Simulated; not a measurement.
# CH7Ge2NSi: vertical spin-state energies

Which spin state of CH7Ge2NSi lies lowest at this geometry? Wanted for CH7Ge2NSi: vertical spin-state energies. SMILES: N#[C][GeH]([SiH3])[GeH3].

All numbers are computed with the Python package of the program. Level of theory: r2SCAN0/def2-SVPD.

### 1 The structure

Bond lengths: N1–C2 1.157 Å, C2–Ge3 1.894 Å, Ge3–Si4 2.312 Å, Ge3–Ge5 2.392 Å, Ge3–H6 1.550 Å, Si4–H7 1.470 Å, Si4–H8 1.470 Å, Si4–H9 1.470 Å, Ge5–H10 1.550 Å, Ge5–H11 1.550 Å, Ge5–H12 1.550 Å. Angles (14 of 19 angles, heavy atoms first): N1–C2–Ge3 180.0°, C2–Ge3–Si4 109.4°, C2–Ge3–Ge5 109.4°, Si4–Ge3–Ge5 109.1°, C2–Ge3–H6 109.6°, Si4–Ge3–H6 109.7°, Ge5–Ge3–H6 109.6°, Ge3–Si4–H7 109.3°, Ge3–Si4–H8 109.4°, Ge3–Si4–H9 109.3°, Ge3–Ge5–H10 109.3°, Ge3–Ge5–H11 109.2°, Ge3–Ge5–H12 109.4°, H7–Si4–H8 109.7°.

The script holds or builds the structure itself.

### 2 Script

spin.py

```python
"""Vertical spin-state energies of CH7Ge2NSi."""

import dft

BASIS_SET = "def2-SVPD"
FUNCTIONAL = "R2SCAN0"

molecule = (
    dft.Crystal.molecule()
    .atom("N", (0.2508, 3.2421, -0.877))
    .atom("C", (0.1612, 2.2232, -0.3363))
    .atom("Ge", (0.0146, 0.5552, 0.5478))
    .atom("Si", (1.877, -0.7299, 0.0732))
    .atom("Ge", (-1.9421, -0.5837, -0.2252))
    .atom("H", (-0.0853, 0.7832, 2.0776))
    .atom("H", (1.7594, -2.0277, 0.754))
    .atom("H", (3.0841, -0.0331, 0.5413))
    .atom("H", (1.9624, -0.9429, -1.3791))
    .atom("H", (-2.0562, -1.9523, 0.4933))
    .atom("H", (-1.8312, -0.8093, -1.7546))
    .atom("H", (-3.1946, 0.2751, 0.0849))
)

job = molecule.calculation()
job = job.basis(gaussian=BASIS_SET).functional(FUNCTIONAL)
found = {}
for unpaired in [0, 2]:
    r = job.spin("collinear", total=unpaired).run(threads=1, backend="cpu").report
    s = unpaired / 2
    found[unpaired] = r["free_energy_ev"]
    print(f"2S+1 = {unpaired + 1}: E = {found[unpaired]:.5f} eV, <S^2> = {abs(r['mean_field']['state']['spin_squared']):.3f} (pure state {s * (s + 1):.2f})")
lowest = min(found, key=found.get)
for unpaired, e in found.items():
    print(f"multiplicity {unpaired + 1}: {(e - found[lowest]):.3f} eV above the lowest")
```

### 3 The run

The run is started by

```console
python spin.py
```

Standard output:

```text
2S+1 = 1: E = -123532.15770 eV, <S^2> = 0.000 (pure state 0.00)
2S+1 = 3: E = -123526.43550 eV, <S^2> = 2.012 (pure state 2.00)
multiplicity 1: 0.000 eV above the lowest
multiplicity 3: 5.722 eV above the lowest
```

Run time: 1.8 min. Hardware: 1 thread of AMD EPYC 9R45 (Zen 5), shared host; peak memory 1.2 GiB.

### 4 Run by run

The 2 runs, in the order started:

```tsv
run	2S+1	energy from run 1 (eV)	<S²>	SCF cycles	CPU time (s)
1	1	0.0000	0.00	17	17
2	3	5.7222	2.01	72	91
```

### 5 Summary of results

| quantity | value |
| --- | --- |
| runs compared | 2 |
| lowest | run 1 (2S+1 = 1) |
| next above it by | 5.722 eV |

In words: In order: multiplicity 1 (+0.00 eV) and multiplicity 3 (+5.72 eV), all at the one geometry. The geometry is a force-field or estimated start, not a minimum of this method, and the basis set is short of its limit. All parts are taken at fixed geometry, without zero-point energy.
